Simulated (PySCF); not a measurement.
# One shape, several levels: TiBrClF2 (SMILES [F][Ti]([F])([Cl])[Br])

We compute a comparison of 4 runs (HF/STO-3G, M06-2X/3-21G, PBE0/def2-SVP, wB97X/def2-TZVP) of TiBrClF2. 

Program for the calculation: PySCF 2.14.0.

### Step 1. The molecule

The species is TiBrClF2 (5 atoms), meant as a singlet with charge 0. SMILES: `[F][Ti]([F])([Cl])[Br]`. Geometry: relaxed at PBE0-D4/def2-TZVP.

Bond lengths: F1–Ti2 1.733 Å, Ti2–F3 1.733 Å, Ti2–Cl4 2.169 Å, Ti2–Br5 2.326 Å. Angles: F1–Ti2–F3 109.2°, F1–Ti2–Cl4 109.6°, F1–Ti2–Br5 109.4°, F3–Ti2–Cl4 109.6°, F3–Ti2–Br5 109.4°, Cl4–Ti2–Br5 109.7°.

### Step 2. Energy and forces at HF/STO-3G (run 1)

Contents of job.py:

```python
import pyscf.grad
from pyscf import gto, scf

molecule = gto.M(
    atom='''
F     -0.057300    -0.294300     1.771900
Ti     0.065800    -0.100000     0.054100
F      1.426000    -1.003300    -0.527100
Cl    -1.746200    -0.827100    -0.890900
Br     0.361500     2.151000    -0.449400
''',
    basis='sto-3g',
    max_memory=1860,
    verbose=4,
)

mf = scf.RHF(molecule)
mf.conv_tol = 1e-10
mf.kernel()
if not mf.converged:
    mf = mf.newton().run(mf.mo_coeff, mf.mo_occ)

e_tot = mf.e_tot
print(f'total energy: {e_tot:.8f} hartree')
grad = mf.Gradients().kernel()
dip = mf.dip_moment()
pop, q = mf.mulliken_pop()
```

Started as:

```bash
$ OMP_NUM_THREADS=1 python job.py
```

Log:

```text
PySCF version 2.14.0

[INPUT] num. atoms = 5
[INPUT] num. electrons = 92
[INPUT] charge = 0
[INPUT] spin (= nelec alpha-beta = 2S) = 0
[INPUT] symmetry False subgroup None
[INPUT] Mole.unit = angstrom
[INPUT] Symbol           X                Y                Z      unit          X                Y                Z       unit  Magmom
[INPUT]  1 F     -0.057300000000  -0.294300000000   1.771900000000 AA   -0.108281306938  -0.556146398459   3.348405720117 Bohr   0.0
[INPUT]  2 Ti     0.065800000000  -0.100000000000   0.054100000000 AA    0.124343978996  -0.188972612457   0.102234183339 Bohr   0.0
[INPUT]  3 F      1.426000000000  -1.003300000000  -0.527100000000 AA    2.694749453630  -1.895962220776  -0.996074640258 Bohr   0.0
[INPUT]  4 Cl    -1.746200000000  -0.827100000000  -0.890900000000 AA   -3.299839758716  -1.562992477628  -1.683557004375 Bohr   0.0
[INPUT]  5 Br     0.361500000000   2.151000000000  -0.449400000000 AA    0.683135994030   4.064800893939  -0.849242920380 Bohr   0.0

[... 46 lines left out ...]
converged SCF energy = -4035.5728479762
total energy: -4035.57284798 hartree
[... 11 lines left out ...]
Dipole moment(X, Y, Z, Debye):  1.43785, -0.50934,  1.08544
[... 22 lines left out ...]
pop of  1 Ti 3dxz         0.32730
pop of  1 Ti 3dx2-y2      0.34380
pop of  2 F 1s            1.99865
pop of  2 F 2s            1.93516
pop of  2 F 2px           1.71378
pop of  2 F 2py           1.75456
pop of  2 F 2pz           1.78257
pop of  3 Cl 1s           1.99996
pop of  3 Cl 2s           1.99857
pop of  3 Cl 3s           1.99025
pop of  3 Cl 2px          1.99370
pop of  3 Cl 2py          1.99731
pop of  3 Cl 2pz          1.99688
pop of  3 Cl 3px          1.68162
pop of  3 Cl 3py          1.84736
pop of  3 Cl 3pz          1.82858
pop of  4 Br 1s           2.00000
pop of  4 Br 2s           1.99971
pop of  4 Br 3s           1.99950
pop of  4 Br 4s           1.95527
pop of  4 Br 2px          1.99996
pop of  4 Br 2py          1.99983
pop of  4 Br 2pz          1.99995
pop of  4 Br 3px          1.99763
pop of  4 Br 3py          1.99071
pop of  4 Br 3pz          1.99745
pop of  4 Br 4px          1.85842
pop of  4 Br 4py          1.50326
pop of  4 Br 4pz          1.85006
pop of  4 Br 3dxy         1.99969
pop of  4 Br 3dyz         1.99957
pop of  4 Br 3dz^2        1.99965
pop of  4 Br 3dxz         1.99998
pop of  4 Br 3dx2-y2      1.99890
 ** Mulliken atomic charges  **
charge of    0F =     -0.18472
charge of    1Ti =      0.85319
charge of    2F =     -0.18473
charge of    3Cl =     -0.33423
charge of    4Br =     -0.14952
```

Wall time 11 s (1 thread of Intel Xeon at 2.50GHz (Skylake/Cascade Lake), shared host); peak memory 0.13 GiB.

### Step 3. Energy and forces at M06-2X/3-21G (run 2)

Contents of run.py:

```python
# [F][Ti]([F])([Cl])[Br]
from pyscf import gto, dft

system = gto.M(
    atom=[
    ('F', (-0.057300, -0.294300, 1.771900)),
    ('Ti', (0.065800, -0.100000, 0.054100)),
    ('F', (1.426000, -1.003300, -0.527100)),
    ('Cl', (-1.746200, -0.827100, -0.890900)),
    ('Br', (0.361500, 2.151000, -0.449400)),
],
    spin=0,
    charge=0,
    verbose=3,
    basis='3-21g',
    max_memory=1860,
)

myscf = dft.RKS(system)
myscf.xc = 'm06-2x'
myscf.grids.level = 5
myscf.conv_tol = 1e-10
myscf.kernel()
if not myscf.converged:
    myscf = myscf.newton().run(myscf.mo_coeff, myscf.mo_occ)

energy = myscf.e_tot
print('E = %.10f Eh' % energy)
grad = myscf.nuc_grad_method().kernel()
dip = myscf.dip_moment()
pop, q = myscf.mulliken_pop()
```

Started as:

```bash
$ OMP_NUM_THREADS=1 python run.py
```

Log:

```text
converged SCF energy = -4063.88243208574
E = -4063.8824320857 Eh
--------------- RKS gradients ---------------
         x                y                z
0 F    -0.0027933544    -0.0012330908     0.0190704359
1 Ti    -0.0163221203     0.0117761326    -0.0141247565
2 F     0.0147396721    -0.0096079767    -0.0080956568
3 Cl     0.0051839992     0.0024206312     0.0025965608
4 Br    -0.0007732879    -0.0033500392     0.0005507351
----------------------------------------------
Dipole moment(X, Y, Z, Debye):  0.77917, -0.00336,  0.50441
 ** Mulliken pop  **
pop of  0 F 1s            1.98452
pop of  0 F 2s            0.45210
pop of  0 F 3s            1.52437
pop of  0 F 2px           0.82528
pop of  0 F 2py           0.82045
pop of  0 F 2pz           0.78246
pop of  0 F 3px           0.99854
pop of  0 F 3py           0.99351
pop of  0 F 3pz           0.92873
pop of  1 Ti 1s           1.99985
pop of  1 Ti 2s           1.99848
pop of  1 Ti 3s           2.00050
pop of  1 Ti 4s           0.31833
pop of  1 Ti 5s          -0.04375
pop of  1 Ti 2px          1.99879
pop of  1 Ti 2py          1.99899
pop of  1 Ti 2pz          1.99860
pop of  1 Ti 3px          1.99600
pop of  1 Ti 3py          1.99622
pop of  1 Ti 3pz          1.99466
pop of  1 Ti 4px          0.23079
pop of  1 Ti 4py          0.24773
pop of  1 Ti 4pz          0.20355
pop of  1 Ti 5px         -0.01067
pop of  1 Ti 5py         -0.01448
pop of  1 Ti 5pz         -0.00720
pop of  1 Ti 3dxy         0.12760
pop of  1 Ti 3dyz         0.09961
pop of  1 Ti 3dz^2        0.14533
pop of  1 Ti 3dxz         0.10821
pop of  1 Ti 3dx2-y2      0.14448
pop of  1 Ti 4dxy         0.25606
pop of  1 Ti 4dyz         0.22596
pop of  1 Ti 4dz^2        0.28007
pop of  1 Ti 4dxz         0.24611
pop of  1 Ti 4dx2-y2      0.29721
pop of  2 F 1s            1.98452
pop of  2 F 2s            0.45210
pop of  2 F 3s            1.52435
pop of  2 F 2px           0.79617
pop of  2 F 2py           0.80802
pop of  2 F 2pz           0.82400
pop of  2 F 3px           0.95236
pop of  2 F 3py           0.97392
pop of  2 F 3pz           0.99449
pop of  3 Cl 1s           1.99851
pop of  3 Cl 2s           1.95554
pop of  3 Cl 3s           1.15358
pop of  3 Cl 4s           0.87896
pop of  3 Cl 2px          1.96643
pop of  3 Cl 2py          1.96819
pop of  3 Cl 2pz          1.96824
pop of  3 Cl 3px          0.99834
pop of  3 Cl 3py          1.02859
pop of  3 Cl 3pz          1.03142
pop of  3 Cl 4px          0.74133
pop of  3 Cl 4py          0.82181
pop of  3 Cl 4pz          0.82560
pop of  4 Br 1s           1.99980
pop of  4 Br 2s           1.99630
pop of  4 Br 3s           2.00264
pop of  4 Br 4s           0.78736
pop of  4 Br 5s           1.21385
pop of  4 Br 2px          1.99651
pop of  4 Br 2py          1.99618
pop of  4 Br 2pz          1.99652
pop of  4 Br 3px          1.98854
pop of  4 Br 3py          1.98724
pop of  4 Br 3pz          1.98859
pop of  4 Br 4px          0.78477
pop of  4 Br 4py          0.73824
pop of  4 Br 4pz          0.78702
pop of  4 Br 5px          1.05175
pop of  4 Br 5py          0.83539
pop of  4 Br 5pz          1.05720
pop of  4 Br 3dxy         1.99973
pop of  4 Br 3dyz         1.99973
pop of  4 Br 3dz^2        1.99980
pop of  4 Br 3dxz         1.99998
pop of  4 Br 3dx2-y2      1.99942
 ** Mulliken atomic charges  **
charge of    0F =     -0.30995
charge of    1Ti =      1.16299
charge of    2F =     -0.30995
charge of    3Cl =     -0.33652
charge of    4Br =     -0.20657
```

Run time: 60 s. Hardware: 1 thread of Intel Xeon at 2.50GHz (Skylake/Cascade Lake), shared host; peak memory 0.79 GiB.

Run 3 isn't shown in full; the table further down has it.

### Step 4. Energy and forces at wB97X/def2-TZVP (run 4)

Contents of calc.py:

```python
# [F][Ti]([F])([Cl])[Br]
from pyscf import gto, dft

mol = gto.Mole()
mol.atom = [
    ('F', (-0.057300, -0.294300, 1.771900)),
    ('Ti', (0.065800, -0.100000, 0.054100)),
    ('F', (1.426000, -1.003300, -0.527100)),
    ('Cl', (-1.746200, -0.827100, -0.890900)),
    ('Br', (0.361500, 2.151000, -0.449400)),
]
mol.basis = 'def2-tzvp'
mol.max_memory = 1860
mol.verbose = 4
mol.charge = 0
mol.build()

mf = dft.RKS(mol)
mf.xc = 'wb97x'
mf.grids.level = 5
mf.conv_tol = 1e-10
mf.kernel()
if not mf.converged:
    mf = mf.newton().run(mf.mo_coeff, mf.mo_occ)

e_tot = mf.e_tot
print('E = %.10f Eh' % e_tot)
grad = mf.nuc_grad_method().kernel()
dip = mf.dip_moment()
pop, q = mf.mulliken_pop()
```

Started as:

```bash
$ OMP_NUM_THREADS=1 python calc.py
```

Log:

```text
PySCF version 2.14.0

[INPUT] num. atoms = 5
[INPUT] num. electrons = 92
[INPUT] charge = 0
[INPUT] spin (= nelec alpha-beta = 2S) = 0
[INPUT] symmetry False subgroup None
[INPUT] Mole.unit = angstrom
[INPUT] Symbol           X                Y                Z      unit          X                Y                Z       unit  Magmom
[INPUT]  1 F     -0.057300000000  -0.294300000000   1.771900000000 AA   -0.108281306938  -0.556146398459   3.348405720117 Bohr   0.0
[INPUT]  2 Ti     0.065800000000  -0.100000000000   0.054100000000 AA    0.124343978996  -0.188972612457   0.102234183339 Bohr   0.0
[INPUT]  3 F      1.426000000000  -1.003300000000  -0.527100000000 AA    2.694749453630  -1.895962220776  -0.996074640258 Bohr   0.0
[INPUT]  4 Cl    -1.746200000000  -0.827100000000  -0.890900000000 AA   -3.299839758716  -1.562992477628  -1.683557004375 Bohr   0.0
[INPUT]  5 Br     0.361500000000   2.151000000000  -0.449400000000 AA    0.683135994030   4.064800893939  -0.849242920380 Bohr   0.0

[... 67 lines left out ...]
converged SCF energy = -4083.86760313127
[... 13 lines left out ...]
Dipole moment(X, Y, Z, Debye): -0.08064,  0.21929, -0.11916
[... 159 lines left out ...]
pop of  4 Br 4pz          0.46288
pop of  4 Br 5px          0.94093
pop of  4 Br 5py          0.89777
pop of  4 Br 5pz          0.94271
pop of  4 Br 6px          0.45747
pop of  4 Br 6py          0.34076
pop of  4 Br 6pz          0.45780
pop of  4 Br 3dxy         1.79004
pop of  4 Br 3dyz         1.79005
pop of  4 Br 3dz^2        1.79034
pop of  4 Br 3dxz         1.79047
pop of  4 Br 3dx2-y2      1.79011
pop of  4 Br 4dxy         0.20193
pop of  4 Br 4dyz         0.20187
pop of  4 Br 4dz^2        0.20168
pop of  4 Br 4dxz         0.20162
pop of  4 Br 4dx2-y2      0.20174
pop of  4 Br 5dxy         0.00773
pop of  4 Br 5dyz         0.00799
pop of  4 Br 5dz^2        0.00716
pop of  4 Br 5dxz         0.00614
pop of  4 Br 5dx2-y2      0.00938
pop of  4 Br 6dxy         0.00645
pop of  4 Br 6dyz         0.00719
pop of  4 Br 6dz^2        0.00423
pop of  4 Br 6dxz         0.00244
pop of  4 Br 6dx2-y2      0.00908
pop of  4 Br 4f-3         0.00091
pop of  4 Br 4f-2         0.00015
pop of  4 Br 4f-1         0.00057
pop of  4 Br 4f+0         0.00032
pop of  4 Br 4f+1         0.00004
pop of  4 Br 4f+2         0.00057
pop of  4 Br 4f+3         0.00070
 ** Mulliken atomic charges  **
charge of    0F =     -0.38898
charge of    1Ti =      1.34917
charge of    2F =     -0.38900
charge of    3Cl =     -0.29524
charge of    4Br =     -0.27596
```

Run time: 13 min. Hardware: 1 thread of Intel Xeon at 2.50GHz (Skylake/Cascade Lake), shared host; peak memory 2.9 GiB.

### Step 5. Overview of the runs

| run | level | integration grid | energy (Eh) | dipole moment (D) | HOMO energy (eV) | LUMO energy (eV) | wall time |
| --- | --- | --- | --- | --- | --- | --- | --- |
| 1 | HF/STO-3G | – | -4035.572848 | 1.87 | -9.38 | 6.06 | 11 s |
| 2 | M06-2X/3-21G | 5 | -4063.882432 | 0.93 | -10.48 | -2.80 | 60 s |
| 3 | PBE0/def2-SVP | 5 | -4082.222649 | 0.29 | -9.25 | -3.72 | 94 s |
| 4 | wB97X/def2-TZVP | 5 | -4083.867603 | 0.26 | -11.60 | -1.59 | 13 min |

### Step 6. What came out

| quantity | value |
| --- | --- |
| run 4: total energy | -4083.86760 Eh |
| run 4: dipole moment | 0.26 D |
| run 4: HOMO energy | -11.60 eV |
| run 4: LUMO energy | -1.59 eV |
| run 4: HOMO–LUMO gap | 10.02 eV |
| run 4: largest force on an atom | 0.194 eV/Å |

**Reading.** The dipole moment (its size) runs from 0.26 D (wB97X/def2-TZVP) to 1.87 D (HF/STO-3G). The two ends differ in method and basis. The HOMO–LUMO gap runs from 5.53 eV (PBE0/def2-SVP) to 15.44 eV (HF/STO-3G). Totals of different functionals can't be ranked against each other. In run 1 the basis is minimal, so the values are rough. All runs together took 16 min, the longest 13 min.
